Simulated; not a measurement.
# GeAt2 (GeI2-type): from the first guess to the electronic structure

What volume does GeAt2 (GeI2-type) take, and is it a metal or an insulator at this level? The pressure is brought towards zero step by step, and the electronic structure follows. The start comes from a prototype table, not from a measured structure.

Computed with an electronic-structure code (DFT PBEsol, scalar-relativistic, plane waves, PAW, unless a step's input says otherwise).

## Step 1: Starting point

The structure is trigonal, space group P-3m1 (No. 164). The conventional cell has a = 4.434 Å, b = 4.434 Å, c = 7.291 Å, α = 90.00°, β = 90.00°, γ = 120.00°. Around Ge (site symmetry -3m) lie 6 At at 3.14 Å. Around At (site symmetry 3m) lie 3 Ge at 3.14 Å.

As a file:

```
CELL_PARAMETERS angstrom
4.43450 0.00000 0.00000
-2.21725 3.84039 0.00000
0.00000 0.00000 7.29062
ATOMIC_POSITIONS crystal
Ge 0.00000 0.00000 0.00000
At 0.33333 0.66667 0.25000
At 0.66667 0.33333 0.75000
```

## Step 2: At the starting volume (PBEsol, 6×6×4 mesh)

File input.yaml:

```yaml
crystal:
  lattice:
    - [4.4344996385, 0.0, 0.0]
    - [-2.2172498193, 3.84038934, 0.0]
    - [0.0, 0.0, 7.2906218088]
  atoms:
    - { symbol: Ge, position: [0.0, 0.0, 0.0] }
    - { symbol: At, position: [0.3333333333, 0.6666666667, 0.25] }
    - { symbol: At, position: [0.6666666667, 0.3333333333, 0.75] }
basis:
  ecutwfc: 600
  ecutrho_ratio: 5
kpoints:
  mp_grid: { grid: [6, 6, 4] }
hamiltonian:
  xc: pbesol
scf:
  occupations: { method: gaussian, width: 0.05 }
output:
  forces: true
  stress: true
  eigenvalues: true
```

The program printed, cut to the lines that bear on the results:

```text
Warning: basis.ecutwfc = 600 eV is below the records' recommended 620 eV, and the density's cutoff is lower with it unless basis.ecutrho_ratio is high enough to keep the records' density cutoff: compare with a run at a higher cutoff
Warning: RAYON_NUM_THREADS=4 ignored (pool sized by the plan → 4); use --threads N
[...]
Pseudopotentials: kind: paw
Pseudopotential: Ge, paw, valence charge 14, recommended cutoff 420 eV (normal), Ge.paw
Pseudopotential: At, paw, valence charge 25, recommended cutoff 620 eV (normal), At.paw
Functional definition: PBEsol
[...]
Crystal: 3 atoms, lattice volume = 124.161 Å³
Basis set: ecut = 600 eV, 4103 PW (Γ), exchange–correlation on 80×80×144 points (8 copies of the dense FFT grid, shifted against one another)
[...]
k-points: 24 of 144
[...]
SCF iter   1: F=—  HF=-39438.573490 eV  |F-HF|=—  |Δ(HF+E_count)|=         —  Δρ=1.09e-2  dr2=3.61e-1  ethr=3.10e-3  ⟨swp⟩=7.0  Hψ=3638  notcnv=0
[...]
SCF iter   8: F=-39438.509113 eV  HF=-39438.509113 eV  |F-HF|=1.81e-8  |Δ(HF+E_count)|=   3.54e-7  Δρ=2.48e-6  dr2=7.77e-9  ethr=1.56e-10  ⟨swp⟩=10.7  Hψ=4134  notcnv=0
[...]
SCF converged after 8 iterations
Free energy (F): -39438.509113 eV
[...]
E sigma→0 (E₀):  -39438.509113 eV
Fermi energy:    6.754983 eV
[...]
--- Forces (eV/Å), atoms counted from 1 ---
  atom   1  Ge     0.00000000    -0.00000000     0.00000000
  atom   2  At    -0.00000000    -0.00000000    -0.28939234
  atom   3  At     0.00000000     0.00000000     0.28939234
[...]
--- Stress (GPa, compression-positive) ---
       -2.234374       0.000000       0.000000
        0.000000      -2.234374      -0.000000
       -0.000000      -0.000000      -1.960151
  P = ⅓ Tr σ = -2.1430 GPa (-21.430 kbar)
--- Band table (eV; the first three rows and the last of 24) ---
[...]
```

Run time: 3.7 s. Hardware: 4 threads of an x86-64 CPU, shared host; peak memory 0.65 GiB.

This gives: volume 41.387 Å³/atom, pressure -2.14 GPa, mesh gap 1.26 eV.

## Step 3: Shape and atoms relaxed at this volume (PBEsol, 6×6×4 mesh)

input.yaml: that of step 2 with these lines changed.

```diff
@@ -22 +22,5 @@
   eigenvalues: true
+relax:
+  f_tol: 0.04
+  max_steps: 40
+  cell: { stress_tol: 0.4, fix: [volume] }
```

The program printed:

```text
Warning: basis.ecutwfc = 600 eV is below the records' recommended 620 eV, and the density's cutoff is lower with it unless basis.ecutrho_ratio is high enough to keep the records' density cutoff: compare with a run at a higher cutoff
Warning: RAYON_NUM_THREADS=4 ignored (pool sized by the plan → 4); use --threads N
Engine: dft, x86_64-unknown-linux-gnu
[... 4 set-up lines as earlier in the session ...]
  exchange = pbesol_x
  correlation = pbesol_c
Crystal: 3 atoms, lattice volume = 124.161 Å³
Basis set: ecut = 600 eV, 4103 PW (Γ), exchange–correlation on 80×80×144 points (8 copies of the dense FFT grid, shifted against one another)
Bands: 39, of which v1, the nominal top of the filled ones, is band 32 counted from 1 (31 counted from 0)
Symmetry: 12 space group operations
Space group: P-3m1 (ITA 164), of the structure as read, at distance tolerance 5.0e-5 Å
k-points: 24 of 144
Non-local potential: Ge, projectors of the file, l = 0: 2, l = 1: 2, l = 2: 3, l = 3: 1
Non-local potential: At, projectors of the file, l = 0: 3, l = 1: 3, l = 2: 3, l = 3: 2
PAW form: soft (Blöchl's): semilocal exchange-correlation on the pseudo side does not see the compensation charge
PAW frozen core: Ge, regenerated for the run's functional, and the local potential with it (the file was generated under x = pbe(κ = 0.804, μ = 0.2195149727645171), c = pbe(β = 0.06672455060314922))
PAW frozen core: At, regenerated for the run's functional, and the local potential with it (the file was generated under x = pbe(κ = 0.804, μ = 0.2195149727645171), c = pbe(β = 0.06672455060314922))
PAW one-centre angular grid: Ge, 590 points (default); XC on 64 Gauss nodes
PAW one-centre angular grid: At, 590 points (default); XC on 64 Gauss nodes
Initial density: superposition of atomic densities (chi_scale 0.1, normalization cell, long waves kept (reshape's long-wave potential 0.05 eV rms))
Initial wavefunctions: pseudopotential atomic-orbital guess
Functional: x = pbesol(κ = 0.804, μ = 0.12345679012345678), c = pbesol(β = 0.046)
SCF iter   1: F=—  HF=-39438.573490 eV  |F-HF|=—  |Δ(HF+E_count)|=         —  Δρ=1.09e-2  dr2=3.61e-1  ethr=3.10e-3  ⟨swp⟩=7.0  Hψ=3638  notcnv=0
preconditioner: auto → Resta (q_TF=auto, 2.443 Å⁻¹)  ε∞=2.9  [insulator: Δε(μ)=1.121 eV  Ē_g=10.236 eV  σ=0.050 eV  W_gap=1.00  n_scr=34 (ndim 8)  ℏωp=14.1 eV  f_vac=0.162  D(μ)=0.00/eV (n_scr^D=0)  ε∞_Penn≈2.9]
SCF iter   2: F=—  HF=-39438.509138 eV  |F-HF|=—  |Δ(HF+E_count)|=   6.44e-2  Δρ=5.09e-3  dr2=2.56e-2  ethr=5.64e-4  ⟨swp⟩=3.0  Hψ=1381  notcnv=0  defer=57
SCF iter   3: F=—  HF=-39438.508389 eV  |F-HF|=—  |Δ(HF+E_count)|=   7.49e-4  Δρ=2.71e-3  dr2=6.98e-3  ethr=4.00e-5  ⟨swp⟩=2.0  Hψ=1138  notcnv=0  defer=57
SCF iter   4: F=—  HF=-39438.509124 eV  |F-HF|=—  |Δ(HF+E_count)|=   7.35e-4  Δρ=5.99e-4  dr2=2.32e-4  ethr=1.09e-5  ⟨swp⟩=2.0  Hψ=1195  notcnv=0  defer=57
SCF iter   5: F=—  HF=-39438.508944 eV  |F-HF|=—  |Δ(HF+E_count)|=   1.80e-4  Δρ=1.78e-4  dr2=2.34e-5  ethr=3.62e-7  ⟨swp⟩=2.0  Hψ=1213  notcnv=0  defer=57
SCF iter   6: F=—  HF=-39438.509110 eV  |F-HF|=—  |Δ(HF+E_count)|=   1.66e-4  Δρ=2.71e-5  dr2=1.31e-6  ethr=3.66e-8  ⟨swp⟩=3.0  Hψ=1460  notcnv=0  defer=57
SCF iter   7: F=—  HF=-39438.509112 eV  |F-HF|=—  |Δ(HF+E_count)|=   2.55e-6  Δρ=7.68e-6  dr2=1.31e-7  ethr=2.05e-9  ⟨swp⟩=2.0  Hψ=1074  notcnv=0  defer=57
SCF iter   8: F=-39438.509113 eV  HF=-39438.509113 eV  |F-HF|=1.81e-8  |Δ(HF+E_count)|=   3.53e-7  Δρ=2.48e-6  dr2=7.77e-9  ethr=1.56e-10  ⟨swp⟩=11.8  Hψ=4384  notcnv=0
SCF 1 converged in 8 iterations: F = -39438.509113 eV  dr2 = 7.77e-9
relax step   1: F+E_penalty+E_count = -39438.50911261 eV  Δ(F+E_penalty+E_count) = +0.000e0 eV  max|allowed force component| = 2.894e-1 eV/Å  Δτ_max = 0.0000 Å  P = -2.143 GPa  Ω = 124.161 Å³  fix = [volume]  reactions: volume -2.143 GPa  (8 SCF iters, dr2 threshold 1.00e-7 eV, accepted)
[... 12 lines left out ...]
relax step   2: F+E_penalty+E_count = -39438.53854147 eV  Δ(F+E_penalty+E_count) = -2.943e-2 eV  max|allowed force component| = 5.332e-2 eV/Å  Δτ_max = 0.1009 Å  P = -0.908 GPa  Ω = 124.161 Å³  energy of the carried Pulay correction = +7.538e-18 eV  fix = [volume]  reactions: volume -0.908 GPa  (6 SCF iters, dr2 threshold 3.00e-7 eV, accepted)
[... 7 lines left out ...]
relax step   3: F+E_penalty+E_count = -39438.54443811 eV  Δ(F+E_penalty+E_count) = -5.897e-3 eV  max|allowed force component| = 2.224e-2 eV/Å  Δτ_max = 0.0011 Å  P = -0.871 GPa  Ω = 124.161 Å³  energy of the carried Pulay correction = -3.769e-18 eV  fix = [volume]  reactions: volume -0.871 GPa  (4 SCF iters, dr2 threshold 3.00e-7 eV, accepted)
[... 11 lines left out ...]
relax step   4: F+E_penalty+E_count = -39438.54854190 eV  Δ(F+E_penalty+E_count) = -4.104e-3 eV  max|allowed force component| = 2.272e-3 eV/Å  Δτ_max = 0.0124 Å  P = -0.674 GPa  Ω = 124.161 Å³  energy of the carried Pulay correction = +6.106e-16 eV  fix = [volume]  reactions: volume -0.674 GPa  (7 SCF iters, accepted)
[... 8 lines left out ...]
relax step   5: F+E_penalty+E_count = -39438.55019503 eV  Δ(F+E_penalty+E_count) = -1.653e-3 eV  max|allowed force component| = 2.318e-3 eV/Å  Δτ_max = 0.0000 Å  P = -0.639 GPa  Ω = 124.161 Å³  fix = [volume]  reactions: volume -0.639 GPa  stress off target by 5.45e-2 GPa on what of the cell is left free  SCF on the basis re-selected at this cell (its energy is not comparable with the rows above)  (4 SCF iters)
basis re-selected at this cell: Δ(F+E_penalty+E_count) = -1.653e-3 eV, ΔP = +0.036 GPa vs the last step (what re-selecting the basis moved, of the pressure what is left beyond the Pulay correction that the steps carried, after the strain that the cell walked since its last selection, with what the two solves' SCF thresholds leave and, on support functions, any second-order correction that the steps lacked; it is no measure of the basis error at this ecutwfc). This SCF's stress stands 5.45e-2 GPa from its target on what of the cell is left free (relax.cell.stress_tol is 4.00e-1 GPa) and its largest allowed force component is 2.32e-3 eV/Å (relax.f_tol is 4.00e-2 eV/Å): within both
SCF converged after 4 iterations
Free energy (F): -39438.550195 eV
Harris-Foulkes:  -39438.550195 eV  (|F-HF|=5.68e-10)
Internal energy: -39438.550195 eV  (E = F + TS)
E sigma→0 (E₀):  -39438.550195 eV
Fermi energy:    6.878454 eV
--- Per-component energies (eV) ---
  E_band       = -2671.002892
  E_kinetic    = 1855.457899
  E_local      = -20157.118594  (includes V_loc(G=0)·N_el)
  E_nonlocal   = 4438.562561
  E_hartree    = 6999.460955
  E_xc         = -588.335582
  E_vxc        = -667.710224  (∫ρ·V_xc dr)
  E_paw        = -24081.106995  (= ΣΔE_a)
  E_vpaw       = -2139.115318  (= ΣTr[D̂ρ^β])
  E_aug_tail   = -0.000084  (compensation charges beyond the density's cutoff)
  E_ewald      = -7907.208884
  E_core_change = 1.738532  (= ΣΔE_core)
  E_smearing   = -0.000000  (= −TS)
  E_closure    = -0.000000  (closes the sum)
  Σ components = -39438.550195   (vs F -39438.550195, Δ=0.00e0)
--- Forces (eV/Å), atoms counted from 1 ---
  atom   1  Ge     0.00000000     0.00000000     0.00000000
  atom   2  At    -0.00000000     0.00000000    -0.00231815
  atom   3  At     0.00000000    -0.00000000     0.00231815
  max |Σ_I F_I| component: 3.70e-17 eV/Å
--- Stress (GPa, compression-positive) ---
       -0.665835       0.000000       0.000000
       -0.000000      -0.665835      -0.000000
        0.000000      -0.000000      -0.584116
  P = ⅓ Tr σ = -0.6386 GPa (-6.386 kbar)
--- Band table (eV; the first three rows and the last of 24) ---
  k-point 0: bands = ["-174.4311", "-174.4311", "-104.7324", "-104.7324", "-104.7275", "-104.7275", "-104.7275", "-104.7275", "-27.7719", "-27.7719", "-27.7719", "-27.7712", "-27.7711", "-27.7711", "-27.7665", "-27.7665", "-27.7661", "-27.7661", "-18.0178", "-18.0178", "-18.0152", "-18.0141", "-18.0141", "-8.3803", "-7.9399", "-1.0161", "5.0320", "5.0650", "5.2474", "5.2474", "5.5022", "5.5022", "7.8611", "8.7548", "8.7548", "11.2803", "12.9524", "13.5347", "13.6489"]
[... 3 lines left out ...]
--- Relaxed structure (4 steps of the walk, 4 accepted, 1 SCFs on fresh bases) ---
  F+E_penalty+E_count = -39438.55019503 eV   max|allowed force component| = 2.318e-3 eV/Å   (the final SCF, on the basis selected at the relaxed cell)
  cell:  # Å, volume = 124.1608 Å³
    - [4.3349360735717015, 2.8219367993343766e-11, 1.1412979413022143e-34]
    - [-2.16746803681029, 3.7541647634805515, 1.5737835700091617e-33]
    - [1.8763721588964545e-34, 3.096014062179149e-33, 7.629365536623721]
  atoms:
    - { symbol: Ge, position: [7.86849728822295e-34, -1.393037249540321e-35, -2.0590230357872116e-84] }
    - { symbol: At, position: [0.33333333333333337, 0.6666666666666666, 0.23431224915221757] }
    - { symbol: At, position: [0.6666666666666666, 0.3333333333333333, 0.7656877508477823] }
```

It took 17 s on 4 threads of an x86-64 CPU, shared host; peak memory 0.68 GiB.

Step by step:

| step | energy from step 1 (meV/atom) | largest force component (eV/Å) | pressure (GPa) | volume (Å³/atom) |
| --- | --- | --- | --- | --- |
| 1 | 0.0 | 0.289 | -2.14 | 41.387 |
| 2 | -9.8 | 0.053 | -0.91 | 41.387 |
| 3 | -11.8 | 0.022 | -0.87 | 41.387 |
| 4 | -13.1 | 0.002 | -0.67 | 41.387 |
| 5 | -13.7 | 0.002 | -0.64 | 41.387 |

Step 1 is the start. Step 5 repeats the geometry before it on a plane-wave basis chosen anew for the final cell, which shifts the energy by -0.6 meV/atom. The run keeps the 12 symmetry operations that it found, so it can't reach a distortion that breaks them.

In short: volume 41.387 Å³/atom, pressure -0.64 GPa, gap on the mesh 1.27 eV.

## Step 4: Stepping to 41.211 Å³/atom, shape and atoms relaxed (PBEsol, 6×6×4 mesh)

File input.yaml:

```yaml
crystal:
  lattice:
    - [4.3287756138, 0.0, 0.0]
    - [-2.1643878069, 3.7488296488, 0.0]
    - [0.0, 0.0, 7.6185233008]
  atoms:
    - { symbol: Ge, position: [0.0, 0.0, 0.0] }
    - { symbol: At, position: [0.3333333333, 0.6666666667, 0.2343122492] }
    - { symbol: At, position: [0.6666666667, 0.3333333333, 0.7656877508] }
basis:
  ecutwfc: 600
  ecutrho_ratio: 5
kpoints:
  mp_grid: { grid: [6, 6, 4] }
hamiltonian:
  xc: pbesol
scf:
  occupations: { method: gaussian, width: 0.05 }
output:
  forces: true
  stress: true
  eigenvalues: true
relax:
  f_tol: 0.01
  max_steps: 40
  cell: { stress_tol: 0.1, fix: [volume] }
```

The program printed:

```text
Warning: basis.ecutwfc = 600 eV is below the records' recommended 620 eV, and the density's cutoff is lower with it unless basis.ecutrho_ratio is high enough to keep the records' density cutoff: compare with a run at a higher cutoff
Warning: RAYON_NUM_THREADS=4 ignored (pool sized by the plan → 4); use --threads N
[... 7 set-up lines as earlier in the session ...]
Crystal: 3 atoms, lattice volume = 123.632 Å³
Basis set: ecut = 600 eV, 4153 PW (Γ), exchange–correlation on 80×80×144 points (8 copies of the dense FFT grid, shifted against one another)
Bands: 39, of which v1, the nominal top of the filled ones, is band 32 counted from 1 (31 counted from 0)
[... 2 set-up lines as earlier in the session ...]
k-points: 24 of 144
[... 7 set-up lines as earlier in the session ...]
Initial density: superposition of atomic densities (chi_scale 0.1, normalization cell, long waves kept (reshape's long-wave potential 0.06 eV rms))
[... 2 set-up lines as earlier in the session ...]
SCF iter   1: F=—  HF=-39438.651827 eV  |F-HF|=—  |Δ(HF+E_count)|=         —  Δρ=1.16e-2  dr2=5.17e-1  ethr=3.10e-3  ⟨swp⟩=7.1  Hψ=3724  notcnv=0
preconditioner: auto → Resta (q_TF=auto, 2.445 Å⁻¹)  ε∞=2.9  [insulator: Δε(μ)=1.099 eV  Ē_g=10.393 eV  σ=0.050 eV  W_gap=1.00  n_scr=34 (ndim 8)  ℏωp=14.2 eV  f_vac=0.197  D(μ)=0.00/eV (n_scr^D=0)  ε∞_Penn≈2.9]
SCF iter   2: F=—  HF=-39438.552840 eV  |F-HF|=—  |Δ(HF+E_count)|=   9.90e-2  Δρ=4.99e-3  dr2=2.32e-2  ethr=8.08e-4  ⟨swp⟩=3.0  Hψ=1381  notcnv=0  defer=60
SCF iter   3: F=—  HF=-39438.551690 eV  |F-HF|=—  |Δ(HF+E_count)|=   1.15e-3  Δρ=2.77e-3  dr2=7.12e-3  ethr=3.62e-5  ⟨swp⟩=2.0  Hψ=1143  notcnv=0  defer=60
SCF iter   4: F=—  HF=-39438.552272 eV  |F-HF|=—  |Δ(HF+E_count)|=   5.83e-4  Δρ=5.89e-4  dr2=2.69e-4  ethr=1.11e-5  ⟨swp⟩=2.0  Hψ=1201  notcnv=0  defer=60
SCF iter   5: F=—  HF=-39438.552090 eV  |F-HF|=—  |Δ(HF+E_count)|=   1.83e-4  Δρ=1.54e-4  dr2=2.44e-5  ethr=4.21e-7  ⟨swp⟩=2.0  Hψ=1212  notcnv=0  defer=60
SCF iter   6: F=—  HF=-39438.552120 eV  |F-HF|=—  |Δ(HF+E_count)|=   3.05e-5  Δρ=4.50e-5  dr2=2.94e-6  ethr=3.81e-8  ⟨swp⟩=2.0  Hψ=1234  notcnv=0  defer=60
SCF iter   7: F=—  HF=-39438.552126 eV  |F-HF|=—  |Δ(HF+E_count)|=   5.40e-6  Δρ=1.14e-5  dr2=2.76e-7  ethr=4.60e-9  ⟨swp⟩=3.0  Hψ=1493  notcnv=0  defer=60
SCF iter   8: F=-39438.552126 eV  HF=-39438.552126 eV  |F-HF|=4.75e-8  |Δ(HF+E_count)|=   9.08e-7  Δρ=2.56e-6  dr2=1.58e-8  ethr=1.56e-10  ⟨swp⟩=12.1  Hψ=4388  notcnv=0
SCF 1 converged in 8 iterations: F = -39438.552126 eV  dr2 = 1.58e-8
relax step   1: F+E_penalty+E_count = -39438.55212647 eV  Δ(F+E_penalty+E_count) = +0.000e0 eV  max|allowed force component| = 2.012e-2 eV/Å  Δτ_max = 0.0000 Å  P = -0.532 GPa  Ω = 123.632 Å³  fix = [volume]  reactions: volume -0.532 GPa  (8 SCF iters, dr2 threshold 1.00e-7 eV, accepted)
[... 10 lines left out ...]
relax step   2: F+E_penalty+E_count = -39438.55222158 eV  Δ(F+E_penalty+E_count) = -9.512e-5 eV  max|allowed force component| = 8.294e-3 eV/Å  Δτ_max = 0.0063 Å  P = -0.615 GPa  Ω = 123.632 Å³  energy of the carried Pulay correction = +1.221e-15 eV  fix = [volume]  reactions: volume -0.615 GPa  (5 SCF iters, dr2 threshold 2.53e-8 eV, accepted)
[... 10 lines left out ...]
relax step   3: F+E_penalty+E_count = -39438.55221586 eV  Δ(F+E_penalty+E_count) = +5.723e-6 eV  max|allowed force component| = 8.281e-3 eV/Å  Δτ_max = 0.0000 Å  P = -0.615 GPa  Ω = 123.632 Å³  fix = [volume]  reactions: volume -0.615 GPa  stress off target by 5.23e-3 GPa on what of the cell is left free  SCF on the basis re-selected at this cell (its energy is not comparable with the rows above)  (5 SCF iters)
basis re-selected at this cell: Δ(F+E_penalty+E_count) = +5.723e-6 eV, ΔP = -0.000 GPa vs the last step (what re-selecting the basis moved, of the pressure what is left beyond the Pulay correction that the steps carried, after the strain that the cell walked since its last selection, with what the two solves' SCF thresholds leave and, on support functions, any second-order correction that the steps lacked; it is no measure of the basis error at this ecutwfc). This SCF's stress stands 5.23e-3 GPa from its target on what of the cell is left free (relax.cell.stress_tol is 1.00e-1 GPa) and its largest allowed force component is 8.28e-3 eV/Å (relax.f_tol is 1.00e-2 eV/Å): within both
SCF converged after 5 iterations
Free energy (F): -39438.552216 eV
Harris-Foulkes:  -39438.552216 eV  (|F-HF|=2.91e-11)
Internal energy: -39438.552216 eV  (E = F + TS)
E sigma→0 (E₀):  -39438.552216 eV
Fermi energy:    6.942889 eV
--- Per-component energies (eV) ---
  E_band       = -2667.820044
  E_kinetic    = 1855.493152
  E_local      = -20115.389467  (includes V_loc(G=0)·N_el)
  E_nonlocal   = 4438.569623
  E_hartree    = 6980.182789
  E_xc         = -588.357757
  E_vxc        = -667.740748  (∫ρ·V_xc dr)
  E_paw        = -24081.109247  (= ΣΔE_a)
  E_vpaw       = -2139.118197  (= ΣTr[D̂ρ^β])
  E_aug_tail   = -0.000084  (compensation charges beyond the density's cutoff)
  E_ewald      = -7929.679757
  E_core_change = 1.738532  (= ΣΔE_core)
  E_smearing   = -0.000000  (= −TS)
  E_closure    = -0.000000  (closes the sum)
  Σ components = -39438.552216   (vs F -39438.552216, Δ=0.00e0)
--- Forces (eV/Å), atoms counted from 1 ---
  atom   1  Ge    -0.00000000    -0.00000000     0.00000000
  atom   2  At     0.00000000     0.00000000    -0.00828106
  atom   3  At     0.00000000    -0.00000000     0.00828106
  max |Σ_I F_I| component: 2.78e-17 eV/Å
--- Stress (GPa, compression-positive) ---
       -0.612170       0.000000      -0.000000
        0.000000      -0.612170       0.000000
       -0.000000       0.000000      -0.620016
  P = ⅓ Tr σ = -0.6148 GPa (-6.148 kbar)
--- Band table (eV; the first three rows and the last of 24) ---
  k-point 0: bands = ["-174.3818", "-174.3818", "-104.6838", "-104.6838", "-104.6779", "-104.6779", "-104.6779", "-104.6779", "-27.7234", "-27.7230", "-27.7230", "-27.7226", "-27.7221", "-27.7221", "-27.7168", "-27.7168", "-27.7165", "-27.7165", "-17.9644", "-17.9644", "-17.9618", "-17.9607", "-17.9607", "-8.3349", "-7.8949", "-0.9755", "5.0859", "5.1009", "5.3136", "5.3136", "5.5667", "5.5667", "7.9356", "8.8147", "8.8147", "11.3487", "12.9850", "13.5850", "13.7145"]
[... 3 lines left out ...]
--- Relaxed structure (2 steps of the walk, 2 accepted, 1 SCFs on fresh bases) ---
  F+E_penalty+E_count = -39438.55221586 eV   max|allowed force component| = 8.281e-3 eV/Å   (the final SCF, on the basis selected at the relaxed cell)
  cell:  # Å, volume = 123.6322 Å³
    - [4.326887509918116, 0.0, 6.990437434517227e-20]
    - [-2.163443754959058, 3.7471945029066807, -3.4952187172579176e-20]
    - [1.2302973225987993e-19, 1.4137588274545909e-32, 7.625173670933458]
  atoms:
    - { symbol: Ge, position: [-1.868947503877973e-34, -4.5665924800946296e-35, 0.0] }
    - { symbol: At, position: [0.3333333333333333, 0.6666666666666666, 0.2351342890561042] }
    - { symbol: At, position: [0.6666666666666666, 0.3333333333333333, 0.7648657109438958] }
```

Run time: 10 s. Hardware: 4 threads of an x86-64 CPU, shared host; peak memory 0.67 GiB.

How the relaxation went:

| step | energy from step 1 (meV/atom) | largest force component (eV/Å) | pressure (GPa) | volume (Å³/atom) |
| --- | --- | --- | --- | --- |
| 1 | 0.0 | 0.020 | -0.53 | 41.211 |
| 2 | 0.0 | 0.008 | -0.61 | 41.211 |
| 3 | 0.0 | 0.008 | -0.61 | 41.211 |

Step 1 is the start. Step 3 repeats the geometry before it on a plane-wave basis chosen anew for the final cell, which leaves the energy as it was. The run keeps the 12 symmetry operations that it found, so it can't reach a distortion that breaks them.

In short: volume 41.211 Å³/atom, pressure -0.61 GPa, gap on the mesh 1.27 eV.

(Continued in part 2 of 4.)
